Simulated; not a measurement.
**Th2CN (R-3m): response to moved atoms and strain**

How does Th2CN (R-3m) push back when it is distorted? Each run changes the relaxed cell in one way.

Method: DFT LDA, scalar-relativistic, plane waves, PAW.

2 further runs of the same task are left out: 2 set aside as unsound or not needed.

## 1. The system as given

The structure is trigonal, space group R-3m (No. 166). The conventional cell has a = 3.694 Å, b = 3.694 Å, c = 17.905 Å, α = 90.00°, β = 90.00°, γ = 120.00°. Around C (site symmetry -3m) lie 6 Th at 2.61 Å. N (site symmetry -3m) is surrounded by 6 Th at 2.59 Å. Around Th (site symmetry 3m) lie 3 N at 2.59 Å and 3 C at 2.61 Å.

Structure file:

```cif
data_structure
_symmetry_space_group_name_H-M 'P 1'
_symmetry_Int_Tables_number 1
_cell_length_a 6.3379
_cell_length_b 6.3379
_cell_length_c 6.3379
_cell_angle_alpha 33.885
_cell_angle_beta 33.885
_cell_angle_gamma 33.885
_cell_volume 70.53
loop_
_atom_site_label
_atom_site_type_symbol
_atom_site_fract_x
_atom_site_fract_y
_atom_site_fract_z
_atom_site_occupancy
C1 C 0.00000 0.00000 0.00000 1
N1 N 0.50000 0.50000 0.50000 1
Th1 Th 0.24920 0.24920 0.24920 1
Th2 Th 0.75080 0.75080 0.75080 1
```

This cell comes from an earlier session at LDA: 17.632 Å³/atom at 0.00 GPa, on a 10×10×10 mesh.

The changes: atom 4 (Th) moved 0.02 Å along y; strain e5 = -0.02, atoms carried along.

## 2. Atom 4 (Th) moved 0.02 Å along y

input.yaml reads:

```yaml
crystal:
  lattice:
    - [1.8469559881, 1.0663405369, 5.9682713159]
    - [-1.8469559881, 1.0663405369, 5.9682713159]
    - [0.0, -2.1326810739, 5.9682713159]
  atoms:
    - { symbol: C, position: [0.0, 0.0, 0.0] }
    - { symbol: "N", position: [0.5, 0.5, 0.5] }
    - { symbol: Th, position: [0.2492042846, 0.2492042846, 0.2492042846] }
    - { symbol: Th, position: [0.7539216712, 0.7539216712, 0.7445438039] }
basis:
  ecutwfc: 420
  ecutrho_ratio: 4
kpoints:
  mp_grid: { grid: [10, 10, 10] }
hamiltonian:
  xc: lda
scf:
  occupations: { method: gaussian, width: 0.05 }
output:
  forces: true
  stress: true
  eigenvalues: true
```

On the command line:

```console
$ dft run input.yaml --threads 4 --pin off --max-ram 4096MiB --backend cpu --events-out ev --progress --plain --runs-dir out
```

The runs that follow: Strain e5 = -0.02, atoms carried along.

Before running it: what results should come out? Wanted: for each run, change; change of free energy; largest force; largest change of stress.

The runs gave:

| change | change of free energy (meV/atom) | largest force (eV/Å) | largest change of stress (GPa) |
| --- | --- | --- | --- |
| atom 4 (Th) moved 0.02 Å along y | 0.27 | 0.110 | 0.11 |
| strain e5 = -0.02, atoms carried along | 2.26 | 0.045 | 2.04 |

Moving atom 4 by 0.02 Å meets a restoring force of 0.110 eV/Å along the move, a force constant of about 5.5 eV/Å². The strain e5 = -0.02 changes that stress component by +2.04 GPa (compression positive), a ratio of 102 GPa; that is a secant over a finite strain with the atoms carried along, not the elastic constant. No change lowers the energy by more than 0.5 meV/atom; other distortions weren't tried. Spin–orbit coupling is left out, though the cell holds Th; in elements this heavy it can shift levels and gaps by tenths of an eV. Spin polarisation wasn't allowed in this run.

Run times: 3 timed runs behind this (LDA single point; inputs of 4 atoms) took 19 to 22 s of wall time each, on 4 threads (processor not recorded). The program was a development build.
